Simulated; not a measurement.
# Zr3TiTe: one candidate of a structure search

Where does this trial cell of Zr3TiTe go when cell and atoms are let free?

Computed with an electronic-structure code (DFT PBE, scalar-relativistic, plane waves, PAW, unless a step's input says otherwise).

## Step 1: The starting structure

The structure is hexagonal, space group P6/mmm (No. 191). The conventional cell has a = 4.667 Å, b = 4.667 Å, c = 6.468 Å, α = 90.00°, β = 90.00°, γ = 120.00°. Around Zr (site symmetry mmm) lie 4 Zr at 2.33 Å and 2 Ti at 2.33 Å. Ti (site symmetry 6/mmm) has 6 Zr at 2.33 Å and 2 Te at 3.23 Å as nearest neighbours. Te (site symmetry 6/mmm) is surrounded by 2 Ti at 3.23 Å.

Coordinates:

```cif
data_structure
_symmetry_space_group_name_H-M 'P 1'
_symmetry_Int_Tables_number 1
_cell_length_a 4.6669
_cell_length_b 4.6669
_cell_length_c 6.4678
_cell_angle_alpha 90.000
_cell_angle_beta 90.000
_cell_angle_gamma 120.000
_cell_volume 122.00
loop_
_atom_site_label
_atom_site_type_symbol
_atom_site_fract_x
_atom_site_fract_y
_atom_site_fract_z
_atom_site_occupancy
Zr1 Zr 0.50000 0.00000 0.00000 1
Zr2 Zr 0.00000 0.50000 0.00000 1
Zr3 Zr 0.50000 0.50000 0.00000 1
Ti1 Ti 0.00000 0.00000 0.00000 1
Te1 Te 0.00000 0.00000 0.50000 1
```

Recipe of the guess: random cell by space group and Wyckoff sites (P6/mmm, No. 191). The dimensions are guesses.

## Step 2: A first look at the guess

File input.yaml:

```yaml
crystal:
  lattice:
    - [4.66690448, 0.0, 0.0]
    - [-2.33345224, 4.04165783, 0.0]
    - [0.0, 0.0, 6.46781742]
  atoms:
    - { symbol: Zr, position: [0.5, 0.0, 0.0] }
    - { symbol: Zr, position: [0.0, 0.5, 0.0] }
    - { symbol: Zr, position: [0.5, 0.5, 0.0] }
    - { symbol: Ti, position: [0.0, 0.0, 0.0] }
    - { symbol: Te, position: [0.0, 0.0, 0.5] }
basis:
  ecutwfc: 420
kpoints:
  mp_grid: { grid: [6, 6, 4] }
hamiltonian:
  xc: pbe
scf:
  occupations: { method: gaussian, width: 0.1 }
  lower_state_search: "off"
output:
  forces: true
  stress: true
  eigenvalues: true
```

Started as:

```console
dft run input.yaml --threads 1 --pin off --max-ram 2560MiB --backend cpu --events-out ev --progress --plain --runs-dir out
```

Standard output, cut to the lines that bear on the results:

```text
Warning: RAYON_NUM_THREADS=1 ignored (pool sized by the plan → 1); use --threads N
[...]
Pseudopotentials: kind: paw
Pseudopotential: Zr, paw, valence charge 12, recommended cutoff 420 eV (normal), Zr.paw
Pseudopotential: Ti, paw, valence charge 12, recommended cutoff 420 eV (normal), Ti.paw
Pseudopotential: Te, paw, valence charge 16, recommended cutoff 420 eV (normal), Te.paw
Functional definition: PBE
[...]
Crystal: 5 atoms, lattice volume = 121.996 Å³
Basis set: ecut = 420 eV, 2379 PW (Γ), exchange–correlation on 64×64×90 points (8 copies of the dense FFT grid, shifted against one another)
Bands: 39, of which v1, the nominal top of the filled ones, is band 32 counted from 1 (31 counted from 0)
[...]
SCF converged after 10 iterations
Free energy (F): -22017.409780 eV
[...]
E sigma→0 (E₀):  -22017.393493 eV
Entropy (-TS):   -0.032573 eV (-6.515 meV/atom)
Fermi energy:    11.407364 eV
[...]
--- Forces (eV/Å), atoms counted from 1 ---
  atom   1  Zr     0.00000000     0.00000000    -0.00000000
  atom   2  Zr     0.00000000     0.00000000     0.00000000
  atom   3  Zr     0.00000000     0.00000000    -0.00000000
  atom   4  Ti     0.00000000    -0.00000000     0.00000000
  atom   5  Te     0.00000000     0.00000000     0.00000000
[...]
--- Stress (GPa, compression-positive) ---
       63.663345       0.000000       0.000000
       -0.000000      63.663345       0.000000
        0.000000       0.000000     -13.085233
  P = ⅓ Tr σ = 38.0805 GPa (380.805 kbar)
--- Band table (eV; the first three rows and the last of 21) ---
[...]
```

Wall time 17 s (1 thread of AMD EPYC (Zen 3), shared host); peak memory 0.46 GiB.

From the probe: pressure 38.1 GPa, largest force 0.00 eV/Å, gap on this mesh none (metal). A guess like this is first relaxed loosely on the coarse mesh.

[end of part 1 of 3]
